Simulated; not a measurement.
**Nb3BiW: one candidate structure**

Where does Nb3BiW go from the start given, tetragonal perovskite type (P4mm, No. 99)?

Method: DFT PBE, scalar-relativistic, plane waves, PAW.

## Step 1: Starting point

It takes space group P4mm (No. 99, tetragonal). Conventional cell: a = 4.311 Å, b = 4.311 Å, c = 4.365 Å, α = 90.00°, β = 90.00°, γ = 90.00°. Nb (site symmetry 4mm) is surrounded by 1 W at 2.01 Å. Nb (site symmetry 2mm) has 2 W at 2.16 Å in its first shell of neighbours. Bi (site symmetry 4mm) has 12 Nb at 3.02 to 3.11 Å in its first shell of neighbours. Around W (site symmetry 4mm) lie 5 Nb at 2.01 to 2.16 Å.

Coordinates:

```cif
data_structure
_symmetry_space_group_name_H-M 'P 1'
_symmetry_Int_Tables_number 1
_cell_length_a 4.3107
_cell_length_b 4.3107
_cell_length_c 4.3647
_cell_angle_alpha 90.000
_cell_angle_beta 90.000
_cell_angle_gamma 90.000
_cell_volume 81.11
loop_
_atom_site_label
_atom_site_type_symbol
_atom_site_fract_x
_atom_site_fract_y
_atom_site_fract_z
_atom_site_occupancy
Nb1 Nb 0.50000 0.50000 0.97500 1
Nb2 Nb 0.00000 0.50000 0.48500 1
Nb3 Nb 0.50000 0.00000 0.48500 1
Bi1 Bi 0.00000 0.00000 0.00000 1
W1 W 0.50000 0.50000 0.51500 1
```

## Step 2: Probe: one point at the start

File input.yaml:

```yaml
crystal:
  lattice:
    - [4.310730097, 0.0, 0.0]
    - [0.0, 4.310730097, 0.0]
    - [0.0, 0.0, 4.3647492712]
  atoms:
    - { symbol: Nb, position: [0.5, 0.5, 0.975] }
    - { symbol: Nb, position: [0.0, 0.5, 0.485] }
    - { symbol: Nb, position: [0.5, 0.0, 0.485] }
    - { symbol: Bi, position: [0.0, 0.0, 0.0] }
    - { symbol: W, position: [0.5, 0.5, 0.515] }
basis:
  ecutwfc: 420
kpoints:
  mp_grid: { grid: [4, 4, 4] }
hamiltonian:
  xc: pbe
scf:
  occupations: { method: gaussian, width: 0.1 }
  lower_state_search: "off"
output:
  forces: true
  stress: true
  eigenvalues: true
```

Launch:

```sh
> dft run input.yaml --threads 1 --pin off --max-ram 2560MiB --backend cpu --events-out ev --progress --plain --runs-dir out
```

The log of the run, shortened:

```text
[...]
SCF converged after 7 iterations
Free energy (F): -36424.328408 eV
[...]
E sigma→0 (E₀):  -36424.315068 eV
Entropy (-TS):   -0.026680 eV (-5.336 meV/atom)
Fermi energy:    22.075419 eV
[...]
--- Forces (eV/Å), atoms counted from 1 ---
  atom   1  Nb     0.00000000    -0.00000000     9.66813275
  atom   2  Nb    -0.00000000     0.00000000    -0.85758479
  atom   3  Nb    -0.00000000    -0.00000000    -0.85758479
  atom   4  Bi    -0.00000000     0.00000000    -0.21797993
  atom   5  W     -0.00000000    -0.00000000    -7.73496004
[...]
--- Stress (GPa, compression-positive) ---
       89.432777      -0.000000       0.000000
       -0.000000      89.432777      -0.000000
        0.000000      -0.000000      95.317584
  P = ⅓ Tr σ = 91.3944 GPa (913.944 kbar)
--- Band table (eV; the first three rows and the last of 18) ---
[...]
```

Wall time 7 s (1 thread of Arm Neoverse V1, shared host); peak memory 0.34 GiB.

The probe gives pressure 91.4 GPa, largest force 9.67 eV/Å, gap on this mesh none (metal). With stress or forces this large, a rough relaxation on a coarse mesh goes ahead of the careful one.

(Part 1 of 3 ends here.)
